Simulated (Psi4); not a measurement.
# GeH3O3 (SMILES [OH][Ge]([OH])[OH]): U-r2SCAN/def2-TZVP (density fitting, sweep point 3)

Aim: a single-point energy of GeH3O3. 

The calculation is run with Psi4 1.11.

7 further runs of the same task are left out: 7 set aside as unsound or not needed.

### Step 1. Starting point

GeH3O3 has 7 atoms, charge 0, and is taken as a doublet. As SMILES, `[OH][Ge]([OH])[OH]`. Geometry: relaxed at PBE0-D4/def2-TZVP. This is one conformer, not always the lowest.

Bond lengths: O1–Ge2 1.778 Å, Ge2–O3 1.778 Å, Ge2–O4 1.778 Å, O1–H5 0.962 Å, O3–H6 0.962 Å, O4–H7 0.962 Å. Angles: O1–Ge2–O3 106.7°, O1–Ge2–O4 106.7°, O3–Ge2–O4 106.7°, Ge2–O1–H5 112.6°, Ge2–O3–H6 112.6°, Ge2–O4–H7 112.6°.

### Step 2. The energy at U-r2SCAN/def2-TZVP (density fitting, sweep point 3)

Contents of input.in:

```
memory 1600 mb

molecule geom {
  0 2
  O     -1.386500     0.798200    -0.370800
  Ge     0.328700     0.369000    -0.186000
  O      0.588300     0.035800     1.540700
  O      0.565000    -1.170000    -1.043900
  H     -1.665900     1.479800     0.247600
  H      1.412900    -0.430200     1.707700
  H      0.218600    -1.150500    -1.940900
  units angstrom
  symmetry c1
}

set globals {
  basis     def2-TZVP
  reference uks
  scf_type  df
  guess     gwh
}

e_tot, wfn = energy("r2scan", return_wfn=True)
```

On the command line:

```bash
$ psi4 -n 1 input.in input.out
```

input.out:

```text
[...]
  Running in c1 symmetry.
[...]
  Nuclear repulsion =  307.417814943863618
[...]
  Multiplicity = 2
[...]
  Nalpha       = 30
  Nbeta        = 29
[...]
    Number of basis functions: 159
[...]
   @DF-UKS iter   1: -2271.43903055593591   -2.27144e+03   1.98175e-01 ADIIS
[...]
   @DF-UKS iter  14: -2304.51581424369760   -1.45046e-08   3.04806e-07 DIIS
[...]
   @S^2 Observed:                7.538749489E-01
[...]
    Orbital Energies [Eh]
    ---------------------
    Alpha Occupied:
       1A   -398.174482     2A    -49.609498     3A    -44.100856
       4A    -44.099712     5A    -44.099711     6A    -18.965344
       7A    -18.965331     8A    -18.965327     9A     -6.186091
      10A     -4.338645    11A     -4.336715    12A     -4.336713
      13A     -1.158196    14A     -1.158192    15A     -1.151967
      16A     -1.148737    17A     -1.148736    18A     -0.978626
      19A     -0.950549    20A     -0.950535    21A     -0.542034
      22A     -0.468457    23A     -0.468430    24A     -0.382139
      25A     -0.340764    26A     -0.340734    27A     -0.324549
      28A     -0.292609    29A     -0.292595    30A     -0.203966
    Alpha Virtual:
[...]
  @DF-UKS Final Energy: -2304.51581424369760
   => Energetics <=
    Nuclear Repulsion Energy =            307.4178149438636183
    One-Electron Energy =               -3821.0090906123314198
    Two-Electron Energy =                1315.0313111059360835
    DFT Exchange-Correlation Energy =    -105.9558496811659296
    Empirical Dispersion Energy =           0.0000000000000000
    VV10 Nonlocal Energy =                  0.0000000000000000
    Total Energy =                      -2304.5158142436976050
[...]
 Multipole Moments:
 ------------------------------------------------------------------------------------
     Multipole            Electronic (a.u.)      Nuclear  (a.u.)        Total (a.u.)
 ------------------------------------------------------------------------------------
 L = 1.  Multiply by 2.5417464519 to convert [e a0] to [Debye]
 Dipole X            :          2.3895672           -2.0385445            0.3510226
 Dipole Y            :          2.8279533           -2.4127193            0.4152339
 Dipole Z            :         -1.3401905            1.1435009           -0.1966895
 Magnitude           :                                                    0.5782066
[...]
```

Run time: 30 s. Hardware: 1 thread of Intel Xeon Platinum 8488C (Sapphire Rapids), shared host; peak memory 0.95 GiB.

### Step 3. What came out

Level: U-r2SCAN/def2-TZVP (density fitting, sweep point 3).

| quantity | value |
| --- | --- |
| total energy | -2304.51581 Eh |
| dipole moment | 1.47 D |
| HOMO energy (highest over α and β) | -5.55 eV |
| LUMO energy (lowest over α and β) | -3.63 eV |
| ⟨S²⟩ | 0.754 |
